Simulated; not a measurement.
# Y6Zr26O61 defect cell: relaxing the atoms and nudged elastic band, part 3 of 3

The task, for Y6Zr26O61 defect cell: 2 runs in a chain (relaxing the atoms and nudged elastic band).

DFT PBE, scalar-relativistic, plane waves, PAW. Earlier steps stand in the parts before.

**4. More of the same log**

The log, continued:

```text
NEB image 0
Crystal: 93 atoms, lattice volume = 1086.374 Å³
Basis set: ecut = 420 eV, 21247 PW (Γ), exchange–correlation on 144×144×144 points (8 copies of the dense FFT grid, shifted against one another)
Bands: 465, of which v1, the nominal top of the filled ones, is band 372 counted from 1 (371 counted from 0)
Symmetry: 1 space group operations
k-points: 1
Non-local potential: Y, projectors of the file, l = 0: 3, l = 1: 2, l = 2: 2, l = 3: 1
Non-local potential: Zr, projectors of the file, l = 0: 3, l = 1: 2, l = 2: 2, l = 3: 2
Non-local potential: O, projectors of the file, l = 0: 2, l = 1: 2, l = 2: 1
PAW form: soft (Blöchl's): semilocal exchange-correlation on the pseudo side does not see the compensation charge
PAW one-centre angular grid: Y, 590 points (default); XC on 64 Gauss nodes
PAW one-centre angular grid: Zr, 590 points (default); XC on 64 Gauss nodes
PAW one-centre angular grid: O, 110 points (default); XC on 64 Gauss nodes
Initial density: superposition of atomic densities (neutral atoms: chi_scale 0, normalization atom), corrected by the library's trained network
Initial wavefunctions: pseudopotential atomic-orbital guess
Functional: x = pbe(κ = 0.804, μ = 0.2195149727645171), c = pbe(β = 0.06672455060314922)
SCF iter   1: F=—  HF=-166650.048838 eV  |F-HF|=—  |Δ(HF+E_count)|=         —  Δρ=3.55e-3  dr2=1.10e-1  ethr=1.77e-3  ⟨swp⟩=5.0  Hψ=1686  notcnv=0  defer=54
preconditioner: auto → Resta (q_TF=auto, 2.561 Å⁻¹)  ε∞=4.1  [insulator: Δε(μ)=3.904 eV  Ē_g=16.625 eV  σ=0.020 eV  W_gap=1.00  n_scr=304 (ndim 8)  ℏωp=29.4 eV  f_vac=0.023  D(μ)=0.00/eV (n_scr^D=0)  ε∞_Penn≈4.1]
SCF iter   2: F=—  HF=-166650.034670 eV  |F-HF|=—  |Δ(HF+E_count)|=   1.42e-2  Δρ=1.85e-3  dr2=1.88e-2  ethr=1.47e-5  ⟨swp⟩=2.0  Hψ=918  notcnv=0  defer=82
SCF iter   3: F=—  HF=-166650.037684 eV  |F-HF|=—  |Δ(HF+E_count)|=   3.01e-3  Δρ=8.04e-4  dr2=5.20e-3  ethr=2.53e-6  ⟨swp⟩=2.0  Hψ=573  notcnv=0  defer=82
SCF iter   4: F=—  HF=-166650.039021 eV  |F-HF|=—  |Δ(HF+E_count)|=   1.34e-3  Δρ=1.69e-4  dr2=2.80e-4  ethr=6.99e-7  ⟨swp⟩=2.0  Hψ=566  notcnv=0  defer=82
SCF iter   5: F=—  HF=-166650.039151 eV  |F-HF|=—  |Δ(HF+E_count)|=   1.30e-4  Δρ=9.73e-5  dr2=9.19e-5  ethr=3.76e-8  ⟨swp⟩=2.0  Hψ=627  notcnv=0  defer=82
SCF iter   6: F=—  HF=-166650.041378 eV  |F-HF|=—  |Δ(HF+E_count)|=   2.23e-3  Δρ=3.23e-5  dr2=9.74e-6  ethr=1.24e-8  ⟨swp⟩=2.0  Hψ=705  notcnv=0  defer=82
[... 111 lines left out ...]
  atom  44  O      0.01046459     0.01519868     0.01371042
  atom  45  O     -0.03077295     0.01202624     0.02847929
  atom  46  O      0.00300062     0.00600962    -0.00605319
  atom  47  O     -0.01773980     0.02918930    -0.01645716
  atom  48  O      0.00150049    -0.01648617    -0.00852564
  atom  49  O     -0.01041436    -0.01317516     0.00261962
  atom  50  O     -0.02519703     0.01213703     0.01222903
  atom  51  O      0.01344451    -0.00869486     0.00887973
  atom  52  O     -0.01043104    -0.00294789     0.00105473
  atom  53  O      0.01395387    -0.02672863    -0.00073033
  atom  54  O      0.00822123    -0.00037875    -0.00136731
  atom  55  O     -0.02331329     0.00037785     0.00067856
  atom  56  O      0.00036254     0.01158955    -0.00286487
  atom  57  O      0.00764326    -0.01098410     0.01814872
  atom  58  O      0.00186709    -0.00632024     0.02696066
  atom  59  O      0.00629913     0.01780923     0.01191694
  atom  60  O     -0.04978225    -0.02391859    -0.03215742
  atom  61  O      0.00206092     0.00459123    -0.01885362
  atom  62  O     -0.00513446    -0.01970788     0.00335928
  atom  63  O      0.01053611    -0.02164345    -0.01445777
  atom  64  O     -0.00304472     0.00788920     0.01099063
  atom  65  O      0.02601190     0.02166385     0.00905382
  atom  66  O      0.00417137     0.01285815    -0.01780787
  atom  67  O     -0.02857625    -0.00455916     0.00809228
  atom  68  O     -0.01219112    -0.00103951     0.00090460
  atom  69  O     -0.01757960     0.02125053     0.00944149
  atom  70  O      0.00199307     0.00127807     0.00203598
  atom  71  O      0.00972094     0.00823738    -0.00076109
  atom  72  O      0.00083705    -0.01832884    -0.00629623
  atom  73  O     -0.03261924     0.01805089     0.01959140
  atom  74  O      0.00867707    -0.02808804     0.02116906
  atom  75  O     -0.00852984    -0.02982524    -0.02460110
  atom  76  O     -0.01596041    -0.00278634     0.00221211
  atom  77  O     -0.00110700    -0.01626705     0.01226926
  atom  78  O      0.00214727     0.00835667    -0.00986061
  atom  79  O      0.00980516     0.01607439     0.00970997
  atom  80  O     -0.04442858    -0.04852504    -0.01334089
  atom  81  O     -0.00690883     0.02199872     0.01188141
  atom  82  O     -0.00003699    -0.01204540     0.00748146
  atom  83  O     -0.00293739     0.02283228    -0.00002357
  atom  84  O      0.00024477     0.00647527     0.00278001
  atom  85  O      0.01659895     0.00072096    -0.00332717
  atom  86  O     -0.01553503    -0.01948794    -0.00907264
  atom  87  O      0.01796021     0.01952743    -0.00744837
  atom  88  O     -0.03024063     0.02320490    -0.00080821
  atom  89  O     -0.00394663    -0.00033788     0.00327517
  atom  90  O      0.02106513    -0.01696742     0.00553281
  atom  91  O     -0.01987559    -0.01618970    -0.00867565
  atom  92  O     -0.00600817    -0.00429066    -0.00192339
  atom  93  O     -0.00035521     0.00440417     0.00309948
  max |Σ_I F_I| component: 3.19e-5 eV/Å
--- Band table (eV) ---
[... 1 line left out ...]
End of that report.
this run last wrote the band of iteration 125 to <dir>; this run last wrote the band within `neb.f_tol` of iteration 50 to <dir>
Error: NEB band did not converge after 125 iterations: max|band force component| = 7.39e-2 eV/Å (threshold 5.0e-2), which iteration 50 met ahead of a move of the climbing image (`neb.f_tol`); raise `neb.max_iterations` in a new run, which can start from the last band evaluated (`neb.initial_path`, with `crystal.atoms` and `neb.final_atoms` set to its first and last images), add images, or start from endpoints closer to local minima. Where this run's directory can be resumed (`checkpoint.write`), a resume goes on for up to `neb.max_iterations` more; to start a new run from the last band, take its images' positions from the `neb_iteration` event of iteration 125 (`data.images[].positions_ang`), in the event stream of the run that computed that iteration (not this run's, if it was resumed behind it). With `checkpoint.write`, `steps/00-neb/state/checkpoint.json` in the run directory holds the last saved band, under `neb.evaluated.images[].positions_ang` (a band under a hybrid functional on support functions is neither saved nor resumed: `neb.initial_path` says where its path is): check the last entry of `neb.iterations` there, which is earlier than 125 if that iteration was not saved or its write failed. If the band's step has no `state` directory and holds `state.next`, a write was cut short, and the file is under `state.next` instead (behind a loss of power it can be under `state.prev`)
this run wrote the band of iteration 125 to <dir> as well, whether or not its events were kept: a new run's `neb.initial_path` can list its `images[].positions_ang`
a run's events are kept only if it was started with --events-out <file>, and are in that file
```

Wall time 2.2 h (8 threads of Arm Neoverse N1, shared host); peak memory 5 GiB.

**5. Images and barrier**

The run ended unconverged after 125 band iterations. The table shows its last band, which is no minimum-energy path. The 3 inner images lie between the fixed ends 0 and 4. Energy is taken from image 0, and the path length is the program's own coordinate along the band.

| image | path (Å) | energy (eV) | O33 x y z (Å) | band force (eV/Å) |
| --- | --- | --- | --- | --- |
| 0 | 0.000 | 0.0000 | 6.76 1.32 1.16 | - |
| 1 | 2.307 | 0.0699 | 7.19 1.01 1.03 | 0.074 |
| 2 | 4.612 | -0.1413 | 7.60 0.90 0.94 | 0.050 |
| 3* | 6.925 | 0.2827 | 8.59 1.22 1.25 | 0.068 |
| 4 | 8.295 | 0.0725 | 8.76 1.23 1.22 | - |

The star marks the climbing image.

image, energy (eV) and a bar:
```
        0      0.000 ##########
        1      0.070 ###############
        2     -0.141 
        3      0.283 ##############################
        4      0.072 ###############
```


| iteration | highest image above image 0 (eV) | largest band force (eV/Å) |
| --- | --- | --- |
| 1 | 1.5060 | 1.010 |
| 10 | 0.5581 | 0.098 |
| 19 | 0.5391 | 0.063 |
| 28 | 0.5233 | 0.040 |
| 37 | 0.5145 | 0.034 |
| 46 | 0.5038 | 0.146 |
| 55 | 0.4441 | 0.111 |
| 64 | 0.2599 | 0.132 |
| 73 | 0.2371 | 0.145 |
| 82 | 0.2688 | 0.213 |
| 91 | 0.3616 | 6.151 |
| 100 | 0.9171 | 1.177 |
| 109 | 0.1950 | 0.142 |
| 118 | 0.1776 | 0.172 |
| 125 | 0.2827 | 0.074 |

Positions (Å) of image 3:

```xyz
93
Lattice="10.280 0.000 0.000 0.000 10.280 0.000 0.000 0.000 10.280" Properties=species:S:1:pos:R:3 pbc="T T T" image=3 dE=0.2827
Y     5.069   -0.004   -0.056
Zr    7.789    2.617   10.138
Zr    7.809    9.987    2.677
Zr    0.027   10.229   10.221
Zr    2.586    2.684    0.119
Zr    5.019    5.293   -0.035
Zr    7.656    7.857   10.173
Y     2.569   -0.012    2.646
Zr    5.008    2.637    2.675
Zr    7.812    4.939    2.427
Zr    4.915    0.184    5.259
Y     7.651    2.627    5.078
Zr    7.708    0.075    7.690
Zr   10.173    5.194   10.114
Y     2.524    7.728   10.208
Zr   -0.195    2.398    2.444
Zr    2.583    5.190    2.567
Zr    5.056    7.779    2.413
Zr   10.253    0.226    5.130
Zr    2.500    2.744    5.189
Zr    5.064    5.104    5.251
Zr    7.899    7.857    5.220
Zr    2.664    0.229    7.893
Zr    5.160    2.650    7.765
Y     7.585    5.227    7.671
Zr   -0.105    7.552    2.349
Zr   10.151    5.215    5.165
Zr    2.743    7.709    4.991
Zr   10.183    2.639    7.660
Zr    2.625    5.215    7.706
Y     5.116    7.818    7.611
Zr   10.211    7.653    7.736
O     8.585    1.221    1.251
O     9.152    3.848    1.151
O     8.919    1.133    3.794
O     0.958    1.049    1.465
O     4.044    3.992    1.328
O     6.284    6.156    1.548
O     8.968    8.954    1.276
O     3.724    1.371    4.033
O     8.914    6.319    3.823
O     6.249    1.313    6.503
O     9.099    3.938    6.337
O     9.186    1.285    8.988
O     1.112    6.066    1.205
O     3.836    9.007    1.324
O     1.567    4.540    4.313
O     4.140    6.426    3.839
O     6.781    8.315    3.566
O     1.168    1.153    6.646
O     3.876    3.936    6.495
O     6.383    6.523    6.015
O     9.245    9.112    6.441
O     3.934    1.478    9.008
O     6.216    3.892    9.187
O     9.025    6.519    9.003
O     1.571    9.425    4.562
O     1.168    6.826    6.191
O     3.665    9.155    6.379
O     1.053    3.689    9.349
O     3.898    6.412    8.935
O     6.469    9.092    8.833
O     1.153    9.078    8.626
O     9.131    3.809    3.731
O     1.572    6.989    3.451
O     1.323    3.861    6.720
O     3.858    3.820    3.908
O     6.418    4.261    3.855
O     9.264    8.935    3.842
O     1.043    1.825    4.084
O     6.341    3.870    6.477
O     8.951    6.532    6.433
O     8.846    3.847    8.877
O     1.230    6.327    8.802
O     1.578    3.513    1.795
O     4.167    8.997    3.883
O     6.270    1.071    3.579
O     3.712    6.419    6.379
O     6.604    9.182    6.171
O     8.898    1.400    6.455
O     3.613    3.958    9.061
O     6.423    6.537    9.139
O     8.917    9.014    9.009
O     1.517    1.178    9.345
O     6.676    3.226    1.518
O     8.829    6.411    1.209
O     1.137    8.814    1.242
O     3.745    1.451    6.508
O     3.770    9.114    8.947
O     6.589    1.373    9.038
O     3.751    6.480    1.280
O     6.449    9.071    1.208
O     3.939    1.430    1.391
```

**6. Results**

This closing draws on all 3 parts.

| step | energy (eV) | gap on the mesh (eV) | time |
| --- | --- | --- | --- |
| 2 | -166649.969 | 3.75 | 5.6 min |

```
                      quantity                                             value
                          band                not converged after 125 iterations
highest image of the last band  0.28 eV above image 0 (no barrier of the system)
```

The band did not converge, so no barrier can be quoted. Its largest force still stood at 0.07 eV/Å, against a threshold of 0.05.

The gaps are Kohn-Sham values of a semilocal functional, not quasiparticle or optical gaps. Such gaps usually fall short of the measured ones.
